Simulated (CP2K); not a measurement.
**PM6 run of CH5BO2S (SMILES CSB(O)O)**

What is the energy change on altering one bond length of CH5BO2S at PM6? 

The results are computed with CP2K 2026.2.

1 further run of the same task is left out (set aside as unsound or not needed).

**1. The structure to begin with**

CH5BO2S: 10 atoms, total charge 0, spin state singlet. As SMILES, `CSB(O)O`. The shape is that of a PBE0-D4/def2-TZVP optimisation. This is a higher conformer, about 11 kJ/mol above the lowest found by a separate search.

Bond lengths: C1–S2 1.807 Å, S2–B3 1.831 Å, B3–O4 1.359 Å, B3–O5 1.359 Å, C1–H6 1.091 Å, C1–H7 1.089 Å, C1–H8 1.091 Å, O4–H9 0.958 Å, O5–H10 0.958 Å. Some angles: C1–S2–B3 102.8°, S2–B3–O4 119.3°, S2–B3–O5 124.2°, O4–B3–O5 116.5°, S2–C1–H6 111.3°, S2–C1–H7 107.1°, S2–C1–H8 111.3°, B3–O4–H9 114.2°, B3–O5–H10 114.3°, H6–C1–H7 108.1°.

**2. Energy and gradient at PM6**

mol.inp

```
&FORCE_EVAL
   METHOD QUICKSTEP
   &DFT
      CHARGE 0
      MULTIPLICITY 1
      &QS
         METHOD PM6
         EPS_DEFAULT 1.0E-10
         &SE
            &COULOMB
               CUTOFF [angstrom] 50
               RC_RANGE [angstrom] 0
            &END
            &EXCHANGE
               CUTOFF [angstrom] 50
               RC_RANGE [angstrom] 0
            &END
         &END
      &END
      &POISSON
         PERIODIC NONE
         POISSON_SOLVER ANALYTIC
      &END
      &SCF
         SCF_GUESS ATOMIC
         EPS_SCF 1.0E-06
         MAX_SCF 150
         ADDED_MOS 2
         &DIAGONALIZATION
            ALGORITHM STANDARD
         &END
         &MIXING
            METHOD DIRECT_P_MIXING
            ALPHA 0.4
         &END
      &END
      &PRINT
         &MOMENTS
            PERIODIC F
            REFERENCE COM
            MAX_MOMENT 1
         &END
         &MO ON
            ENERGIES T
            OCCUPATION_NUMBERS T
            NDIGITS 6
            &EACH
               QS_SCF 0
            &END
            ADD_LAST NUMERIC
         &END
         &HIRSHFELD OFF
         &END
      &END
   &END
   &SUBSYS
      &CELL
         ABC [angstrom] 12.1 11 11.8
         PERIODIC NONE
      &END
      &COORD
         C     -1.018600     0.296900     1.210300
         S      0.349200    -0.819400     0.824900
         B      0.827600    -0.304100    -0.865700
         O      1.851600    -0.942800    -1.491500
         O      0.220900     0.694400    -1.559500
         H     -1.853300     0.154400     0.522300
         H     -1.360500     0.049100     2.214300
         H     -0.693500     1.338300     1.209500
         H      2.255100    -1.640100    -0.972200
         H     -0.495600     1.122000    -1.089400
      &END
      &TOPOLOGY
         &CENTER_COORDINATES
         &END
      &END
   &END
   &PRINT
      &FORCES ON
      &END
   &END
&END

&GLOBAL
   PROJECT mol
   RUN_TYPE ENERGY_FORCE
   PRINT_LEVEL MEDIUM
&END
```

Started as:

```console
$ OMP_NUM_THREADS=1 cp2k.psmp -i mol.inp > mol.out 2>&1
```

The log of the run:

```text
CP2K| version string:                                       CP2K version 2026.2
[...]
 GLOBAL| Method name                                                        CP2K
[...]
 GLOBAL| Run type                                                   ENERGY_FORCE
[...]
                             - Atoms:                                         10
[...]
                             - Spherical basis functions:                     30
[...]
 Number of electrons:                                                         30
[...]
     1 P_Mix/Diag. 0.40E+00    0.0     0.78239808       -30.2413999618 -3.02E+01
[...]
    21 DIIS/Diag.  0.18E-06    0.0     0.00000068       -36.9985844820 -2.46E-12
  *** SCF run converged in    21 steps ***
  Core-core repulsion energy [eV]:                           2052.72794933834439
  Core Hamiltonian energy [eV]:                             -1653.19571437171089
  Two-electron integral energy [eV]:                        -2812.62983890953456
  Electronic energy [eV]:                                   -3059.51063382647817
  Total energy [eV]:                                        -1006.78268448813355
  Atomic reference energy [eV]:                               999.60711231865218
  Heat of formation [kcal/mol]:                              -165.47263834593628
[...]
 SE_DIPOLE| Moment [Debye]          1.69296307      -0.61466907      -1.79215668
 SE_DIPOLE| Derivative [a.u.]       0.00000000       0.00000000       0.00000000
 ENERGY| Total FORCE_EVAL ( QS ) energy [hartree]            -36.998584481970624
 FORCES| Atomic forces [hartree/bohr]
 FORCES|   Atom     x               y               z               |f|
 FORCES|      1  4.33895735E-03 -2.31875668E-03 -3.40156662E-03   5.98112355E-03
 FORCES|      2  2.59086222E-03  3.62925571E-04 -4.99935697E-03   5.64250407E-03
 FORCES|      3 -1.33454038E-03 -3.76632503E-03  8.75853788E-03   9.62695113E-03
 FORCES|      4  2.12804659E-03 -3.47327949E-03  2.38096630E-03   4.71818326E-03
 FORCES|      5 -4.84401429E-03  4.18503372E-03  9.28518634E-04   6.46847189E-03
 FORCES|      6 -2.90470616E-03  5.32982992E-04 -4.84688984E-04   2.99270983E-03
 FORCES|      7 -2.85282376E-03 -3.73558387E-04  5.45502808E-03   6.16729119E-03
 FORCES|      8 -6.83224618E-04  2.82681149E-03  8.27262660E-04   3.02357778E-03
 FORCES|      9  4.93654797E-03 -2.67676104E-03 -3.71271260E-03   6.73192323E-03
 FORCES|     10 -1.37510492E-03  4.70092686E-03 -5.75198838E-03   7.55479961E-03
 FORCES| Sum     1.11022302E-16 -8.85576334E-16  1.31145095E-15
 FORCES| Total atomic force                                       1.58634012E-15
[...]
```

It took 0.28 s on 1 thread of Arm Neoverse V1, shared host.

**3. The distorted shape**

run.inp

```
&GLOBAL
 PROJECT run
 RUN_TYPE ENERGY_FORCE
 PRINT_LEVEL MEDIUM
&END GLOBAL

&FORCE_EVAL
 METHOD Quickstep
 &DFT
  # Quickstep
  &QS
   METHOD PM6
   EPS_DEFAULT 1.0E-10
   &SE
    &COULOMB
     CUTOFF [angstrom] 50
     RC_RANGE [angstrom] 0
    &END COULOMB
    &EXCHANGE
     CUTOFF [angstrom] 50
     RC_RANGE [angstrom] 0
    &END EXCHANGE
   &END SE
  &END QS
  &POISSON
   PERIODIC NONE
   POISSON_SOLVER ANALYTIC
  &END POISSON
  &SCF
   SCF_GUESS ATOMIC
   EPS_SCF 1.0E-06
   MAX_SCF 150
   ADDED_MOS 2
   &DIAGONALIZATION
    ALGORITHM STANDARD
   &END DIAGONALIZATION
   &MIXING
    METHOD DIRECT_P_MIXING
    ALPHA 0.4
   &END MIXING
  &END SCF
  &PRINT
   &MOMENTS
    PERIODIC F
    REFERENCE COM
    MAX_MOMENT 1
   &END MOMENTS
   &MO ON
    ENERGIES T
    OCCUPATION_NUMBERS T
    NDIGITS 6
    &EACH
     QS_SCF 0
    &END EACH
    ADD_LAST NUMERIC
   &END MO
   &HIRSHFELD OFF
   &END HIRSHFELD
  &END PRINT
 &END DFT
 &SUBSYS
  # vacuum box
  &CELL
   ABC 12.1 11 11.8
   PERIODIC NONE
  &END CELL
  &COORD
   C     -0.957941     0.197067     1.279668
   S      0.409859    -0.919233     0.894268
   B      0.888259    -0.403933    -0.796332
   O      1.912259    -1.042633    -1.422132
   O      0.220900     0.694400    -1.559500
   H     -1.792641     0.054567     0.591668
   H     -1.299841    -0.050733     2.283668
   H     -0.632841     1.238467     1.278868
   H      2.315759    -1.739933    -0.902832
   H     -0.495600     1.122000    -1.089400
  &END COORD
  &TOPOLOGY
   &CENTER_COORDINATES
   &END CENTER_COORDINATES
  &END TOPOLOGY
 &END SUBSYS
 # extra output
 &PRINT
  &FORCES ON
  &END FORCES
 &END PRINT
&END FORCE_EVAL
```

Started as:

```console
$ OMP_NUM_THREADS=1 cp2k.psmp run.inp > run.out
```

The log of the run:

```text
CP2K| version string:                                       CP2K version 2026.2
[...]
 GLOBAL| Method name                                                        CP2K
[...]
 GLOBAL| Run type                                                   ENERGY_FORCE
[...]
                             - Atoms:                                         10
[...]
                             - Spherical basis functions:                     30
[...]
 Number of electrons:                                                         30
[...]
     1 P_Mix/Diag. 0.40E+00    0.0     0.78211715       -30.3395633471 -3.03E+01
[...]
    21 DIIS/Diag.  0.21E-06    0.0     0.00000093       -36.9896394412 -1.79E-12
  *** SCF run converged in    21 steps ***
  Core-core repulsion energy [eV]:                           2024.94795706448645
  Core Hamiltonian energy [eV]:                             -1653.08596775902970
  Two-electron integral energy [eV]:                        -2756.80253370904666
  Electronic energy [eV]:                                   -3031.48723461355257
  Total energy [eV]:                                        -1006.53927754906647
  Atomic reference energy [eV]:                               999.60711231865218
  Heat of formation [kcal/mol]:                              -159.85954054023821
[...]
 SE_DIPOLE| Moment [Debye]          1.43192789      -0.09085732      -2.25258667
 SE_DIPOLE| Derivative [a.u.]       0.00000000       0.00000000       0.00000000
 ENERGY| Total FORCE_EVAL ( QS ) energy [hartree]            -36.989639441162559
 FORCES| Atomic forces [hartree/bohr]
 FORCES|   Atom     x               y               z               |f|
 FORCES|      1  4.83572914E-03 -3.21934139E-03 -2.69041760E-03   6.40209201E-03
 FORCES|      2  1.70181793E-03  4.50176373E-03 -1.06120683E-02   1.16523841E-02
 FORCES|      3 -3.54029937E-02  4.76656607E-02 -2.22453374E-02   6.34053800E-02
 FORCES|      4 -5.19194216E-03  3.95070832E-03  1.94531849E-03   6.80798235E-03
 FORCES|      5  3.26451844E-02 -5.05112263E-02  3.17910256E-02   6.80276514E-02
 FORCES|      6 -2.76353202E-03  7.12684658E-04 -8.57744194E-04   2.98005935E-03
 FORCES|      7 -2.95891519E-03 -2.92929940E-04  5.49533098E-03   6.24817171E-03
 FORCES|      8 -6.28017445E-04  2.91830723E-03  4.02995016E-04   3.01219653E-03
 FORCES|      9  4.87021480E-03 -2.84387141E-03 -3.31444270E-03   6.54156917E-03
 FORCES|     10  2.89245427E-03 -2.88175560E-03  8.53400173E-05   4.08388173E-03
 FORCES| Sum     1.94289029E-16  3.81639165E-17 -3.81639165E-16
 FORCES| Total atomic force                                       4.29945535E-16
[...]
```

It took 0.28 s on 1 thread of Arm Neoverse V1, shared host.

**4. Outcome**

At PM6:

```
                                                         quantity            value
                                        first shape: total energy     -36.99858 Eh
                                       first shape: dipole moment           2.54 D
                                         first shape: HOMO energy         -9.29 eV
                                         first shape: LUMO energy         -0.09 eV
                                       first shape: HOMO–LUMO gap          9.20 eV
                                   first shape: heat of formation  -165.5 kcal/mol
                            first shape: largest force on an atom       0.495 eV/Å
                                    distorted shape: total energy     -36.98964 Eh
                                   distorted shape: dipole moment           2.67 D
                                     distorted shape: HOMO energy         -9.39 eV
                                     distorted shape: LUMO energy         -0.26 eV
                                   distorted shape: HOMO–LUMO gap          9.14 eV
       distorted shape: heat of formation at this unrelaxed shape  -159.9 kcal/mol
                        distorted shape: largest force on an atom       3.498 eV/Å
energy change with the B3–O5 bond stretched from 1.359 to 1.495 Å         0.243 eV
```

With the B3–O5 bond stretched from 1.359 to 1.495 Å the energy rises by 0.24 eV (23.5 kJ/mol). The first shape isn't relaxed at this level, so the change isn't measured from a minimum. The largest force (first shape) is 0.50 eV/Å: the shape isn't a stationary point for this species at this level.
